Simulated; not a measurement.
# TaAg3: the cost of one run

Computed with an electronic-structure code (DFT PBE, scalar-relativistic, plane waves, PAW, unless a step's input says otherwise).

2 further runs of the same task are left out: 2 that didn't finish.

### 1 The starting structure

The structure is cubic, space group Pm-3m (No. 221). The conventional cell has a = 4.446 Å, b = 4.446 Å, c = 4.446 Å, α = 90.00°, β = 90.00°, γ = 90.00°. Zr (site symmetry 4/mmm) has 8 Zr at 3.14 Å and 4 Ta at 3.14 Å as nearest neighbours. Ta (site symmetry m-3m) has 12 Zr at 3.14 Å as nearest neighbours.

As a file:

```cif
data_structure
_symmetry_space_group_name_H-M 'Pm-3m'
_symmetry_Int_Tables_number 221
_cell_length_a 4.4463
_cell_length_b 4.4463
_cell_length_c 4.4463
_cell_angle_alpha 90.000
_cell_angle_beta 90.000
_cell_angle_gamma 90.000
_cell_volume 87.90
loop_
_atom_site_label
_atom_site_type_symbol
_atom_site_symmetry_multiplicity
_atom_site_Wyckoff_symbol
_atom_site_fract_x
_atom_site_fract_y
_atom_site_fract_z
_atom_site_occupancy
Zr1 Zr 3 c 0.00000 0.50000 0.50000 1
Ta1 Ta 1 a 0.00000 0.00000 0.00000 1
```

The structure comes from the Materials Project (structure only).

### 2 Substitution of an element, cell strained: Zr → Ag, first probe

What differs from the listed cell: Ag takes all sites of Zr, and lengths are scaled by 0.922 as a first guess of the size; strain xx, yy, zz, yz, xz, xy = -2.2, -2.2, -2.2, +0.0, +0.0, +0.0 %.

input.yaml

```yaml
crystal:
  lattice:
    - [4.008700481, 0.0, 0.0]
    - [0.0, 4.008700481, 0.0]
    - [0.0, 0.0, 4.008700481]
  atoms:
    - { symbol: Ag, position: [0.0, 0.5, 0.5] }
    - { symbol: Ag, position: [0.5, 0.0, 0.5] }
    - { symbol: Ag, position: [0.5, 0.5, 0.0] }
    - { symbol: Ta, position: [0.0, 0.0, 0.0] }
basis:
  ecutwfc: 420
kpoints:
  mp_grid: { grid: [4, 4, 4] }
hamiltonian:
  xc: pbe
scf:
  occupations: { method: gaussian, width: 0.1 }
output:
  forces: true
  stress: true
  eigenvalues: true
```

Started as:

```bash
dft run input.yaml --threads 1 --pin off --max-ram 1331MiB --backend cpu --events-out ev --progress --plain --runs-dir out
```

Q: Estimate wall time and peak memory on 1 thread of an x86-64 CPU, shared host.

About 1.1 s, with a peak of 0.37 GiB.
